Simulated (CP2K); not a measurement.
# CH6FNSi (SMILES NC(F)[SiH3]): B3LYP/6-31G(d) (spherical functions)

What is the energy change on altering one bond length of CH6FNSi at B3LYP/6-31G* (spherical functions)? 

The calculation is run with CP2K 2026.2.

3 further runs of the same task are left out: 1 that didn't finish, 2 set aside as unsound or not needed.

## (1) The structure to begin with

The species is CH6FNSi (10 atoms), meant as a singlet with charge 0. As SMILES, `NC(F)[SiH3]`. The shape is that of a PBE0-D4/def2-TZVP optimisation. This is one conformer, not always the lowest.

Bond lengths: N1–C2 1.404 Å, C2–F3 1.424 Å, C2–Si4 1.905 Å, N1–H5 1.010 Å, N1–H6 1.011 Å, C2–H7 1.095 Å, Si4–H8 1.488 Å, Si4–H9 1.485 Å, Si4–H10 1.484 Å. Some angles: N1–C2–F3 112.9°, N1–C2–Si4 111.4°, F3–C2–Si4 107.5°, N1–C2–H7 109.0°, F3–C2–H7 104.9°, Si4–C2–H7 111.0°, C2–N1–H5 113.5°, C2–N1–H6 113.8°, C2–Si4–H8 108.0°, C2–Si4–H9 109.4°.

## (2) The energy at B3LYP/6-31G(d) (spherical functions)

gas.inp

```
&GLOBAL
    PROJECT_NAME gas
    RUN_TYPE ENERGY
    PRINT_LEVEL MEDIUM
&END

&FORCE_EVAL
    METHOD QUICKSTEP
    &DFT
        BASIS_SET_FILE_NAME ./6_31gs.basis
        POTENTIAL_FILE_NAME POTENTIAL
        CHARGE 0
        MULTIPLICITY 1
        &QS
            METHOD GAPW
            EPS_DEFAULT 1.0E-10
        &END
        &MGRID
            CUTOFF 280
            REL_CUTOFF 50
            NGRIDS 4
        &END
        ! no periodic images
        &POISSON
            PERIODIC NONE
            POISSON_SOLVER MULTIPOLE
        &END
        ! self-consistent field
        &SCF
            SCF_GUESS ATOMIC
            EPS_SCF 1.0E-06
            MAX_SCF 30
            &OT ON
                MINIMIZER CG
                PRECONDITIONER FULL_ALL
            &END
            &OUTER_SCF
                EPS_SCF 1.0E-06
                MAX_SCF 10
            &END
        &END
        ! exchange and correlation
        &XC
            &XC_FUNCTIONAL
                &HYB_GGA_XC_B3LYP
                &END
            &END
            &HF
                FRACTION 0.2
                &SCREENING
                    EPS_SCHWARZ 1.0E-10
                    SCREEN_ON_INITIAL_P F
                &END
                &INTERACTION_POTENTIAL
                    POTENTIAL_TYPE COULOMB
                &END
                &MEMORY
                    MAX_MEMORY 1050
                &END
            &END
        &END
        ! extra output
        &PRINT
            &MOMENTS
                PERIODIC F
                REFERENCE COM
                MAX_MOMENT 1
            &END
            &MO_CUBES
                NLUMO 3
                NHOMO -1
                WRITE_CUBE F
            &END
            &LOWDIN ON
            &END
            &HIRSHFELD OFF
            &END
        &END
    &END
    ! atoms, cell and kinds
    &SUBSYS
        &CELL
            ABC [angstrom] 9.6 10.8 10.4
            PERIODIC NONE
        &END
        &COORD
            UNIT bohr
            N     -1.3403827     2.0904150    -1.2920058
            C      0.8607702     0.9042340    -0.4068580
            F      2.4751633     0.0740773    -2.3929602
            Si     0.0822031    -1.9656931     1.6227078
            H     -2.4842340     0.9301232    -2.2871355
            H     -1.0083579     3.6915800    -2.2803325
            H      1.9859132     2.2793877     0.6527114
            H     -1.7806889    -3.5377563     0.2222318
            H     -1.0414281    -1.1126707     4.0485492
            H      2.4078890    -3.4504509     2.1185720
        &END
        &TOPOLOGY
            &CENTER_COORDINATES
            &END
        &END
        &KIND N
            BASIS_SET 6-31Gs
            POTENTIAL ALL
            LEBEDEV_GRID 194
            RADIAL_GRID 100
        &END
        &KIND C
            BASIS_SET 6-31Gs
            POTENTIAL ALL
            LEBEDEV_GRID 194
            RADIAL_GRID 100
        &END
        &KIND F
            BASIS_SET 6-31Gs
            POTENTIAL ALL
            LEBEDEV_GRID 194
            RADIAL_GRID 100
        &END
        &KIND Si
            BASIS_SET 6-31Gs
            POTENTIAL ALL
            LEBEDEV_GRID 194
            RADIAL_GRID 100
        &END
        &KIND H
            BASIS_SET 6-31Gs
            POTENTIAL ALL
            LEBEDEV_GRID 194
            RADIAL_GRID 100
        &END
    &END
&END
```

Command:

```console
$ OMP_NUM_THREADS=1 cp2k.psmp gas.inp > gas.out
```

Log:

```text
CP2K| version string:                                       CP2K version 2026.2
[...]
 GLOBAL| Method name                                                        CP2K
[...]
 GLOBAL| Run type                                                         ENERGY
[...]
 DFT| Spin restricted Kohn-Sham (RKS) calculation                            RKS
 DFT| Multiplicity                                                             1
[...]
 DFT| Charge                                                                   0
[...]
 FUNCTIONAL| HYB_GGA_XC_B3LYP:
[...]
 QS| Method:                                                                GAPW
[...]
 QS| Density cutoff [a.u.]:                                                140.0
[...]
 QS| Relative density cutoff [a.u.]:                                        25.0
[...]
                             - Atoms:                                         10
[...]
                             - Spherical basis functions:                     72
[...]
 Number of electrons:                                                         42
[...]
     1 OT CG       0.15E+00    6.9     0.40762601      -460.3497839728 -4.60E+02
[...]
     7 OT CG       0.16E+00    2.4     0.00000048      -485.7765612202 -2.12E-10
  *** SCF run converged in     7 steps ***
[...]
  Overlap energy of the core charge distribution:               0.00000136027660
  Self energy of the core charge distribution:               -315.59896404497789
  Core Hamiltonian energy:                                   -177.96947128783228
  Hartree energy:                                              85.41350432412612
  Exchange-correlation energy:                                -12.98408933154760
  Hartree-Fock Exchange energy:                                -8.87756738643073
[...]
                     Mulliken Population Analysis
 #  Atom  Element  Kind  Atomic population                           Net charge
       1     N        1          7.715298                             -0.715298
       2     C        2          5.841789                              0.158211
       3     F        3          9.360174                             -0.360174
       4     Si       4         13.660266                              0.339734
       5     H        5          0.680342                              0.319658
       6     H        5          0.682290                              0.317710
       7     H        5          0.858249                              0.141751
       8     H        5          1.074351                             -0.074351
       9     H        5          1.065922                             -0.065922
      10     H        5          1.061319                             -0.061319
 # Total charge                             42.000000                 -0.000000
[...]
  Dipole moment [Debye]
    X= -0.8163336E+00 Y=  0.8668679E+00 Z= -0.1424116E+00  Total=      1.1992254
[...]
 HOMO - LUMO gap [eV] :    8.225242
 ENERGY| Total FORCE_EVAL ( QS ) energy [hartree]           -485.776561220186579
[...]
```

It took 2.5 min on 1 thread of Intel Xeon at 2.70GHz, shared host; peak memory 0.69 GiB.

## (3) The distorted shape at the same level

run.inp

```
&FORCE_EVAL
    METHOD Quickstep
    &DFT
        BASIS_SET_FILE_NAME ./6_31gs.basis
        POTENTIAL_FILE_NAME POTENTIAL
        CHARGE 0
        MULTIPLICITY 1
        &QS
            METHOD GAPW
            EPS_DEFAULT 1.0E-10
        &END QS
        &MGRID
            CUTOFF 280
            REL_CUTOFF 50
            NGRIDS 4
        &END MGRID
        &POISSON
            PERIODIC NONE
            POISSON_SOLVER MULTIPOLE
        &END POISSON
        &SCF
            SCF_GUESS ATOMIC
            EPS_SCF 1.0E-07
            MAX_SCF 40
            &OT ON
                MINIMIZER DIIS
                PRECONDITIONER FULL_ALL
            &END OT
            &OUTER_SCF
                EPS_SCF 1.0E-07
                MAX_SCF 10
            &END OUTER_SCF
        &END SCF
        &XC
            &XC_FUNCTIONAL
                &HYB_GGA_XC_B3LYP
                &END HYB_GGA_XC_B3LYP
            &END XC_FUNCTIONAL
            &HF
                FRACTION 0.2
                &SCREENING
                    EPS_SCHWARZ 1.0E-10
                    SCREEN_ON_INITIAL_P F
                &END SCREENING
                &INTERACTION_POTENTIAL
                    POTENTIAL_TYPE COULOMB
                &END INTERACTION_POTENTIAL
                &MEMORY
                    MAX_MEMORY 1050
                &END MEMORY
            &END HF
        &END XC
        &PRINT
            &MOMENTS
                PERIODIC F
                REFERENCE COM
                MAX_MOMENT 1
            &END MOMENTS
            &MO_CUBES
                NLUMO 3
                NHOMO -1
                WRITE_CUBE F
            &END MO_CUBES
            &LOWDIN ON
            &END LOWDIN
            &HIRSHFELD OFF
            &END HIRSHFELD
        &END PRINT
    &END DFT
    &SUBSYS
        &CELL
            ABC [angstrom] 10.6 11.3 10.7
            PERIODIC NONE
        &END CELL
        &COORD
            N     -1.641118     1.608348    -1.058411
            C      0.455500     0.478500    -0.215300
            F      1.309800     0.039200    -1.266300
            Si     0.043500    -1.040200     0.858700
            H     -2.246418     0.994348    -1.585011
            H     -1.465418     2.455648    -1.581411
            H      1.050900     1.206200     0.345400
            H     -0.942300    -1.872100     0.117600
            H     -0.551100    -0.588800     2.142400
            H      1.274200    -1.825900     1.121100
        &END COORD
        &TOPOLOGY
            &CENTER_COORDINATES
            &END CENTER_COORDINATES
        &END TOPOLOGY
        &KIND N
            BASIS_SET 6-31Gs
            POTENTIAL ALL
            LEBEDEV_GRID 194
            RADIAL_GRID 100
        &END KIND
        &KIND C
            BASIS_SET 6-31Gs
            POTENTIAL ALL
            LEBEDEV_GRID 194
            RADIAL_GRID 100
        &END KIND
        &KIND F
            BASIS_SET 6-31Gs
            POTENTIAL ALL
            LEBEDEV_GRID 194
            RADIAL_GRID 100
        &END KIND
        &KIND Si
            BASIS_SET 6-31Gs
            POTENTIAL ALL
            LEBEDEV_GRID 194
            RADIAL_GRID 100
        &END KIND
        &KIND H
            BASIS_SET 6-31Gs
            POTENTIAL ALL
            LEBEDEV_GRID 194
            RADIAL_GRID 100
        &END KIND
    &END SUBSYS
&END FORCE_EVAL

&GLOBAL
    PROJECT_NAME run
    RUN_TYPE ENERGY
    PRINT_LEVEL MEDIUM
&END GLOBAL
```

Command:

```console
$ OMP_NUM_THREADS=1 cp2k.psmp -i run.inp -o run.out
```

Log, shortened:

```text
CP2K| version string:                                       CP2K version 2026.2
[...]
 GLOBAL| Method name                                                        CP2K
[...]
 GLOBAL| Run type                                                         ENERGY
[...]
 DFT| Spin restricted Kohn-Sham (RKS) calculation                            RKS
 DFT| Multiplicity                                                             1
[...]
 DFT| Charge                                                                   0
[...]
 FUNCTIONAL| HYB_GGA_XC_B3LYP:
[...]
 QS| Method:                                                                GAPW
[...]
 QS| Density cutoff [a.u.]:                                                140.0
[...]
 QS| Relative density cutoff [a.u.]:                                        25.0
[...]
                             - Atoms:                                         10
[...]
                             - Spherical basis functions:                     72
[...]
 Number of electrons:                                                         42
[...]
     1 OT DIIS     0.15E+00    7.1     0.42290001      -457.2817164301 -4.57E+02
[...]
    10 OT DIIS     0.15E+00    2.3     0.00000009      -485.6167158951 -7.38E-11
  *** SCF run converged in    10 steps ***
[...]
  Overlap energy of the core charge distribution:               0.00000128425998
  Self energy of the core charge distribution:               -315.59896404497789
  Core Hamiltonian energy:                                   -178.58227820714546
  Hartree energy:                                              86.08371690812055
  Exchange-correlation energy:                                -12.81808568276660
  Hartree-Fock Exchange energy:                                -8.81795511884812
[...]
                     Mulliken Population Analysis
 #  Atom  Element  Kind  Atomic population                           Net charge
       1     N        1          7.736218                             -0.736218
       2     C        2          5.933564                              0.066436
       3     F        3          9.297139                             -0.297139
       4     Si       4         13.640361                              0.359639
[...]
  Dipole moment [Debye]
    X=  0.5114147E+00 Y= -0.2272479E+00 Z=  0.2856669E+00  Total=      0.6283249
[...]
 HOMO - LUMO gap [eV] :    2.929447
 ENERGY| Total FORCE_EVAL ( QS ) energy [hartree]           -485.616715895109962
[...]
```

Wall time 2.1 min (1 thread of Intel Xeon at 2.70GHz, shared host); peak memory 0.73 GiB.

## (4) What came out

At B3LYP/6-31G* (spherical functions):

```
                                                         quantity          value
                                        first shape: total energy  -485.77656 Eh
                                       first shape: dipole moment         1.20 D
                                         first shape: HOMO energy       -7.30 eV
                                         first shape: LUMO energy        0.93 eV
                                       first shape: HOMO–LUMO gap        8.23 eV
                                    distorted shape: total energy  -485.61672 Eh
                                   distorted shape: dipole moment         0.63 D
                                     distorted shape: HOMO energy       -5.97 eV
                                     distorted shape: LUMO energy       -3.04 eV
                                   distorted shape: HOMO–LUMO gap        2.93 eV
energy change with the N1–C2 bond stretched from 1.404 to 2.526 Å       4.350 eV
```

One bond (distorted shape) is far stretched, which a spin-restricted single reference describes badly; a broken-symmetry solution may lie lower. With the N1–C2 bond stretched from 1.404 to 2.526 Å the energy rises by 4.35 eV (420 kJ/mol). The first shape isn't relaxed at this level, so the change isn't measured from a minimum. A restricted reference can't describe the breaking bond well at this length.
